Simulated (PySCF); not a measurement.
**singlet CBrF: levels of theory compared**

We compute a comparison of 3 runs (PBE0/STO-3G, wB97X-V/STO-3G, FCI/STO-3G) of singlet CBrF. 

The results are computed with PySCF 2.14.0.

10 further runs of the same task are left out: 1 that didn't finish, 9 set aside as unsound or not needed.

## (1) The system as given

CBrF: 3 atoms, total charge 0, spin state singlet. SMILES of the parent species: `F[C]Br`. The coordinates come from a GFN2-xTB relaxation. That shape belongs to the parent species and isn't relaxed for this state.

Bond lengths: F1–C2 1.319 Å, C2–Br3 1.810 Å. Angles: F1–C2–Br3 124.5°.

## (2) The energy at PBE0/STO-3G (run 1)

Contents of calc.py:

```python
from pyscf import gto, dft

mol = gto.M(
    atom='''
F      0.434694     2.400840     0.505105
C     -0.777339     0.410052    -0.380081
Br     0.342645    -2.810892    -0.125005
''',
    verbose=3,
    spin=0,
    unit='bohr',
    charge=0,
    max_memory=1860,
    basis='sto-3g',
)

mf = dft.RKS(mol, xc='pbe0')
mf.conv_tol = 1e-10
mf.grids.level = 5
mf.kernel()
if not mf.converged:
    mf = mf.newton().run(mf.mo_coeff, mf.mo_occ)

energy = mf.e_tot
print('Final energy', energy)
```

The run is started by

```sh
$ OMP_NUM_THREADS=1 python calc.py
```

The program printed:

```text
converged SCF energy = -2681.56970877632
Final energy -2681.5697087763156
```

Run time: 3.3 s. Hardware: 1 thread of Arm Neoverse V1, shared host; peak memory 0.23 GiB.

## (3) A single-point energy at wB97X-V/STO-3G (run 2)

Contents of calc.py:

```python
from pyscf import gto, dft

mol = gto.M(
    atom='F 0.230030 1.270470 0.267290; C -0.411350 0.216990 -0.201130; Br 0.181320 -1.487460 -0.066150',
    max_memory=1860,
    verbose=3,
    basis='sto-3g',
)

myscf = dft.RKS(mol, xc='wb97x-v')
myscf.conv_tol = 1e-10
myscf.nlcgrids.level = 1
myscf.grids.level = 5
myscf.kernel()
if not myscf.converged:
    myscf = myscf.newton().run(myscf.mo_coeff, myscf.mo_occ)

e_tot = myscf.e_tot
print('E(%s) = %.9f' % ('WB97X-V', e_tot))
```

The run is started by

```sh
$ OMP_NUM_THREADS=1 python calc.py
```

The program printed:

```text
converged SCF energy = -2681.71489436067
E(WB97X-V) = -2681.714894361
```

Wall time 14 s (1 thread of Arm Neoverse V1, shared host); peak memory 0.23 GiB.

## (4) The energy at FCI/STO-3G (run 3)

Contents of input.py:

```python
from pyscf import gto, scf, mcscf
from pyscf import fci

system = gto.M(
    atom='F 0.230030 1.270470 0.267290; C -0.411350 0.216990 -0.201130; Br 0.181320 -1.487460 -0.066150',
    verbose=3,
    basis='sto-3g',
    max_memory=1860,
)

mf = scf.RHF(system)
mf.conv_tol = 1e-10
mf.kernel()
if not mf.converged:
    mf = mf.newton().run(mf.mo_coeff, mf.mo_occ)

cas = mcscf.CASCI(mf, mf.mo_coeff.shape[-1] - 11, (system.nelec[0] - 11, system.nelec[1] - 11))  # full CI above the frozen core
cas.fcisolver = fci.direct_spin0.FCI(system)  # even spin states alone
cas.kernel()
print('<S^2> = %.4f' % cas.fcisolver.spin_square(cas.ci, cas.ncas, cas.nelecas)[0])
e_tot = cas.e_tot
print(f'total energy: {e_tot:.8f} hartree')
```

The run is started by

```sh
$ OMP_NUM_THREADS=1 python input.py
```

The program printed:

```text
converged SCF energy = -2679.98152603608
CASCI E = -2680.08786053147  E(CI) = -232.588094073529  S^2 = 0.0000000
<S^2> = 0.0000
total energy: -2680.08786053 hartree
```

Wall time 23 s (1 thread of Arm Neoverse V1, shared host); peak memory 0.22 GiB.

## (5) Overview of the runs

```tsv
run	level	nlc grid	integration grid	energy (Eh)	dipole moment (D) of the reference	HOMO energy (eV)	LUMO energy (eV)	wall time
1	PBE0/STO-3G	–	5	-2681.569709	1.50	-2.91	1.09	3.3 s
2	wB97X-V/STO-3G	1	5	-2681.714894	1.51	-5.38	3.65	14 s
3	FCI/STO-3G	–	–	-2680.087861	1.17	-7.05	5.93	23 s
```

## (6) Results

| quantity | value |
| --- | --- |
| run 3: total energy | -2680.08786 Eh |
| run 3: dipole moment (Hartree–Fock density) | 1.17 D |
| run 3: HOMO energy (Hartree–Fock orbitals) | -7.05 eV |
| run 3: LUMO energy (Hartree–Fock orbitals) | 5.93 eV |
| run 3: HOMO–LUMO gap (Hartree–Fock orbitals) | 12.98 eV |
| run 3: correlation energy (11 core orbitals frozen) | -106.3 mEh |

Totals of different functionals can't be ranked against each other. In runs 1, 2, 3 the basis is minimal, so the values are rough. All runs together took 41 s, the longest 23 s.
